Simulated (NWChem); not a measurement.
# InSiH3BrO (SMILES [SiH3][O][In][Br]): levels of theory compared

Aim: a comparison of 3 runs (UHF/STO-3G, UHF/3-21G, UB2PLYP/STO-3G) of InSiH3BrO. 

Program for the calculation: NWChem 7.3.0.

## 1. Starting point

InSiH3BrO has 7 atoms, charge 0, and is taken as a doublet. SMILES: `[SiH3][O][In][Br]`. The coordinates come from a PBE0-D4/def2-TZVP relaxation. This is one conformer, not always the lowest.

Bond lengths: Si1–O2 1.633 Å, O2–In3 1.993 Å, In3–Br4 2.501 Å, Si1–H5 1.491 Å, Si1–H6 1.486 Å, Si1–H7 1.491 Å. Angles: Si1–O2–In3 138.1°, O2–In3–Br4 116.3°, O2–Si1–H5 111.5°, O2–Si1–H6 108.7°, O2–Si1–H7 111.6°, H5–Si1–H6 108.8°, H5–Si1–H7 107.5°, H6–Si1–H7 108.7°.

## 2. Energy and forces at UHF/STO-3G (run 1)

File brh3inosi.xyz:

```xyz
7

Si     0.525100     1.113100     0.245300
O     -0.385500    -0.237700     0.127200
In    -0.317600    -1.996300    -0.809000
Br    -2.256800    -3.529000    -0.429800
H      0.666900     1.794900    -1.073300
H     -0.130300     2.046900     1.198200
H      1.898100     0.808100     0.741500
```

File brh3inosi.nw:

```
start brh3inosi
memory stack 880 mb heap 220 mb global 1100 mb
geometry noautosym nocenter noautoz
   load format xyz brh3inosi.xyz
end
basis "ao basis" spherical bse
   * library STO-3G
end
scf
   nopen 1
   uhf
   thresh 1e-08
   maxiter 80
end
task scf gradient
```

Command:

```sh
$ nwchem brh3inosi.nw > brh3inosi.out
```

Log:

```text
[...]
  functions       =    62
[...]
  wavefunction    = UHF
[...]
         Total SCF energy =  -8588.818305698240
      One electron energy = -13428.292850852788
      Two electron energy =   4094.281355773203
 Nuclear repulsion energy =    745.193189381344
                       Sz =      0.5000
                 Sz(Sz+1) =      0.7500
                      S^2 =      0.7613
[...]
                         UHF ENERGY GRADIENTS
    atom               coordinates                        gradient
                 x          y          z           x          y          z
   1 Si      0.992295   2.103454   0.463550   -0.023452  -0.027223   0.000665
   2 O      -0.728489  -0.449188   0.240373    0.011781   0.059542   0.023060
   3 In     -0.600177  -3.772460  -1.528788    0.012507  -0.038951  -0.027168
   4 Br     -4.264734  -6.668843  -0.812204   -0.018097  -0.018217   0.001530
   5 H       1.260258   3.391869  -2.028243    0.002641   0.013786  -0.029058
   6 H      -0.246231   3.868080   2.264270   -0.014916   0.018910   0.020432
   7 H       3.586889   1.527088   1.401232    0.029536  -0.007847   0.010539
[...]
```

It took 14 s on 1 thread of AMD EPYC 9R45 (Zen 5), shared host; peak memory 0.1 GiB.

## 3. Energy and forces at UHF/3-21G (run 2)

File nw.xyz:

```xyz
7

Si     0.525100     1.113100     0.245300
O     -0.385500    -0.237700     0.127200
In    -0.317600    -1.996300    -0.809000
Br    -2.256800    -3.529000    -0.429800
H      0.666900     1.794900    -1.073300
H     -0.130300     2.046900     1.198200
H      1.898100     0.808100     0.741500
```

File run.py:

```python
from ase.io import read
from ase.calculators.nwchem import NWChem

atoms = read('nw.xyz')

calc = NWChem(
    label='nw',
    theory='scf',
    memory='2200 mb',
    basis='3-21G',
    basispar='spherical bse',
    scf={'nopen': '1', 'uhf': None, 'thresh': '1e-08', 'maxiter': '80'},
)
atoms.calc = calc

forces = atoms.get_forces()
print(f"energy = {atoms.get_potential_energy():.6f} eV")
print("forces (eV/A):")
for s, f in zip(atoms.symbols, forces):
    print(f"{s:2s} {f[0]:10.5f} {f[1]:10.5f} {f[2]:10.5f}")
```

Command:

```sh
$ export ASE_NWCHEM_COMMAND="nwchem PREFIX.nwi > PREFIX.nwo"
$ python run.py
```

Log:

```text
energy = -235065.020429 eV
forces (eV/A):
Si    0.04571    1.02762    0.49365
O    -0.16455   -2.11571   -0.97368
In    0.34098    1.24076    0.43359
Br   -0.57762   -0.42516    0.12897
H     0.09734    0.05116    0.00144
H     0.19155    0.15123   -0.04422
H     0.06659    0.07014   -0.03975
```

The calculator wrote nw.nwi:

```
title "nw"

permanent_dir nw

scratch_dir nw

start nw

geometry units angstrom nocenter noautosym noautoz
  Si 5.2510000000000001e-01 1.1131000000000000e+00 2.4529999999999999e-01
  O  -3.8550000000000001e-01 -2.3769999999999999e-01 1.2720000000000001e-01
  In -3.1759999999999999e-01 -1.9963000000000000e+00 -8.0900000000000005e-01
  Br -2.2568000000000001e+00 -3.5289999999999999e+00 -4.2980000000000002e-01
  H  6.6690000000000005e-01 1.7948999999999999e+00 -1.0732999999999999e+00
  H  -1.3030000000000000e-01 2.0468999999999999e+00 1.1981999999999999e+00
  H  1.8980999999999999e+00 8.0810000000000004e-01 7.4150000000000005e-01
end

memory 2200 mb

basis spherical bse noprint
   * library 3-21G
end

scf
  nopen 1
  uhf
  thresh 1e-08
  maxiter 80
end

task scf gradient
```

nw.nwo, cut to the lines that bear on the results:

```text
[...]
      One electron energy = -13455.855967054447
[... 1 line left out ...]
 Nuclear repulsion energy =    745.193189381343
[... 77 lines left out ...]
          Final beta eigenvalues
[... 324 lines left out ...]
                     UHF Final Beta Molecular Orbital Analysis
[...]
  wavefunction    =   UHF
                         UHF ENERGY GRADIENTS
    atom               coordinates                        gradient
                 x          y          z           x          y          z
   1 Si      0.992295   2.103454   0.463550   -0.000889  -0.019984  -0.009600
   2 O      -0.728489  -0.449188   0.240373    0.003200   0.041144   0.018935
   3 In     -0.600177  -3.772460  -1.528788   -0.006631  -0.024129  -0.008432
   4 Br     -4.264734  -6.668843  -0.812204    0.011233   0.008268  -0.002508
   5 H       1.260258   3.391869  -2.028243   -0.001893  -0.000995  -0.000028
   6 H      -0.246231   3.868080   2.264270   -0.003725  -0.002941   0.000860
   7 H       3.586889   1.527088   1.401232   -0.001295  -0.001364   0.000773
[...]
```

Run time: 16 s. Hardware: 1 thread of AMD EPYC 9R45 (Zen 5), shared host; peak memory 0.099 GiB.

## 4. The energy at UB2PLYP/STO-3G (run 3)

File mol.nw:

```
start mol
title "BrH3InOSi"
memory stack 880 mb heap 220 mb global 1100 mb
charge 0
geometry units angstroms noautosym nocenter noautoz
  Si     0.525100     1.113100     0.245300
  O     -0.385500    -0.237700     0.127200
  In    -0.317600    -1.996300    -0.809000
  Br    -2.256800    -3.529000    -0.429800
  H      0.666900     1.794900    -1.073300
  H     -0.130300     2.046900     1.198200
  H      1.898100     0.808100     0.741500
end
basis spherical bse
  * library STO-3G
end
dft
  xc hfexch 0.53 becke88 0.47 lyp 0.73 mp2 0.27
  dftmp2 semidirect
  mult 2
  grid xfine
  convergence energy 1e-08
  maxiter 100
  mulliken
end
mp2
  freeze core 33
end
task dft energy
```

Command:

```sh
$ nwchem mol.nw > mol.out
```

Log:

```text
[...]
          Wavefunction type:  spin polarized.
          No. of atoms     :     7
          No. of electrons :   109
[...]
          Charge           :     0
          Spin multiplicity:     2
[...]
          AO basis - number of functions:    62
[...]
              XC Information
              --------------
                     Hartree-Fock (Exact) Exchange  0.530
                    Becke 1988 Exchange Functional  0.470
              Lee-Yang-Parr Correlation Functional  0.730
[...]
 d= 0,ls=0.0,diis     1  -8591.8221701365 -9.34D+03  1.75D-02  1.34D-01     1.5
[...]
 d= 0,ls=0.0,diis    11  -8591.9633303510 -1.76D-09  1.05D-06  1.12D-10    13.2
[...]
         Total DFT energy =    -8591.963330351007
      One electron energy =   -13427.129541915625
           Coulomb energy =     4368.488160960684
    Exchange-Corr. energy =     -278.515138777409
 Nuclear repulsion energy =      745.193189381343
[...]
      Total Density - Mulliken Population Analysis
     ---------------------------------------------
    Atom       Charge   Shell Charges
 -----------   ------   -------------------------------------------------------
    1 Si  14    13.26   2.00  1.99  5.88  1.18  2.21
    2 O    8     8.51   2.00  1.84  4.67
    3 In  49    48.45   2.00  2.00  6.00  2.00  5.99  2.01  5.97  1.30  1.26 10.00  9.92
    4 Br  35    35.29   2.00  2.00  6.00  2.00  5.99  1.98  5.33 10.00
    5 H    1     1.17   1.17
    6 H    1     1.15   1.15
    7 H    1     1.17   1.17
[...]
      <S2> =      0.7582 (Exact =     0.7500)
[...]
  Basis functions       =     62
[...]
```

Run time: 16 s. Hardware: 1 thread of AMD EPYC 9R45 (Zen 5), shared host; peak memory 0.15 GiB.

## 5. The series

```
run           level      task  iteration cap   energy (Eh)  dipole moment (D)  HOMO energy (eV)  LUMO energy (eV)  wall time
  1      UHF/STO-3G  gradient             80  -8588.818306               3.41             -5.24              4.20       14 s
  2       UHF/3-21G  gradient             80  -8638.480238               3.61             -8.87             -0.71       16 s
  3  UB2PLYP/STO-3G    energy            100  -8592.006353               2.79             -3.53              1.62       16 s
```

## 6. Summary of results

| quantity | value |
| --- | --- |
| run 3: total energy | -8592.00635 Eh |
| run 3: dipole moment (SCF part) | 2.79 D |
| run 3: HOMO energy (SCF part's orbitals) (highest over α and β) | -3.53 eV |
| run 3: LUMO energy (SCF part's orbitals) (lowest over α and β) | 1.62 eV |
| run 3: ⟨S²⟩ | 0.758 |

In words: The dipole moment (its size) runs from 2.79 D (UB2PLYP/STO-3G) to 3.61 D (UHF/3-21G). The two ends differ in method and basis. A double hybrid's value is that of its SCF part. In runs 1, 3 the basis is minimal, so the values are rough. In runs 1, 2, 3 relativity is left out where basis or elements ask for it. All runs together took 45 s, the longest 16 s.
